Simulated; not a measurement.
# Pt3Se: a trial structure relaxed

Where does Pt3Se go from the start given, Cu3Au (L1_2) type (Pm-3m, No. 221)?

Computed with an electronic-structure code (DFT PBE, scalar-relativistic, plane waves, PAW, unless a step's input says otherwise).

1 further run of the same task is left out (set aside as unsound or not needed).

### 1 The system as given

Symmetry: Pm-3m, No. 221, cubic system. The conventional cell has a = 4.124 Å, b = 4.124 Å, c = 4.124 Å, α = 90.00°, β = 90.00°, γ = 90.00°. Pt (site symmetry 4/mmm) has 8 Pt at 2.92 Å and 4 Se at 2.92 Å as nearest neighbours. Se (site symmetry m-3m) is surrounded by 12 Pt at 2.92 Å.

Coordinates:

```cif
data_structure
_symmetry_space_group_name_H-M 'Pm-3m'
_symmetry_Int_Tables_number 221
_cell_length_a 4.1238
_cell_length_b 4.1238
_cell_length_c 4.1238
_cell_angle_alpha 90.000
_cell_angle_beta 90.000
_cell_angle_gamma 90.000
_cell_volume 70.13
loop_
_atom_site_label
_atom_site_type_symbol
_atom_site_symmetry_multiplicity
_atom_site_Wyckoff_symbol
_atom_site_fract_x
_atom_site_fract_y
_atom_site_fract_z
_atom_site_occupancy
Pt1 Pt 3 c 0.00000 0.50000 0.50000 1
Se1 Se 1 a 0.00000 0.00000 0.00000 1
```

### 2 Quick check of gap, pressure and forces

Contents of input.yaml:

```yaml
crystal:
  lattice:
    - [4.1237911715, 0.0, 0.0]
    - [0.0, 4.1237911715, 0.0]
    - [0.0, 0.0, 4.1237911715]
  atoms:
    - { symbol: Pt, position: [0.0, 0.5, 0.5] }
    - { symbol: Pt, position: [0.5, 0.0, 0.5] }
    - { symbol: Pt, position: [0.5, 0.5, 0.0] }
    - { symbol: Se, position: [0.0, 0.0, 0.0] }
basis:
  ecutwfc: 420
kpoints:
  mp_grid: { grid: [4, 4, 4] }
hamiltonian:
  xc: pbe
scf:
  occupations: { method: gaussian, width: 0.1 }
  lower_state_search: "off"
output:
  forces: true
  stress: true
  eigenvalues: true
```

On the command line:

```bash
dft run input.yaml --threads 1 --pin off --max-ram 2560MiB --backend cpu --events-out ev --progress --plain --runs-dir out
```

Standard output (excerpt; [...] marks lines left out):

```text
[...]
SCF converged after 7 iterations
Free energy (F): -43036.742418 eV
[...]
E sigma→0 (E₀):  -43036.722145 eV
Entropy (-TS):   -0.040545 eV (-10.136 meV/atom)
Fermi energy:    17.987486 eV
[...]
--- Forces (eV/Å), atoms counted from 1 ---
  atom   1  Pt     0.00000000    -0.00000000    -0.00000000
  atom   2  Pt    -0.00000000    -0.00000000     0.00000000
  atom   3  Pt     0.00000000    -0.00000000    -0.00000000
  atom   4  Se    -0.00000000     0.00000000    -0.00000000
[...]
--- Stress (GPa, compression-positive) ---
      -10.252197       0.000000       0.000000
        0.000000     -10.252197       0.000000
        0.000000       0.000000     -10.252197
  P = ⅓ Tr σ = -10.2522 GPa (-102.522 kbar)
--- Band table (eV; the first three rows and the last of 10) ---
[...]
```

Run time: 2.3 s. Hardware: 1 thread of Intel Xeon Platinum 8259CL at 2.50GHz (Skylake/Cascade Lake), shared host; peak memory 0.4 GiB.

From the probe: pressure -10.3 GPa, largest force 0.00 eV/Å, gap on this mesh none (metal). With stress or forces this large, a rough relaxation on a coarse mesh goes ahead of the careful one.

[end of part 1 of 3]
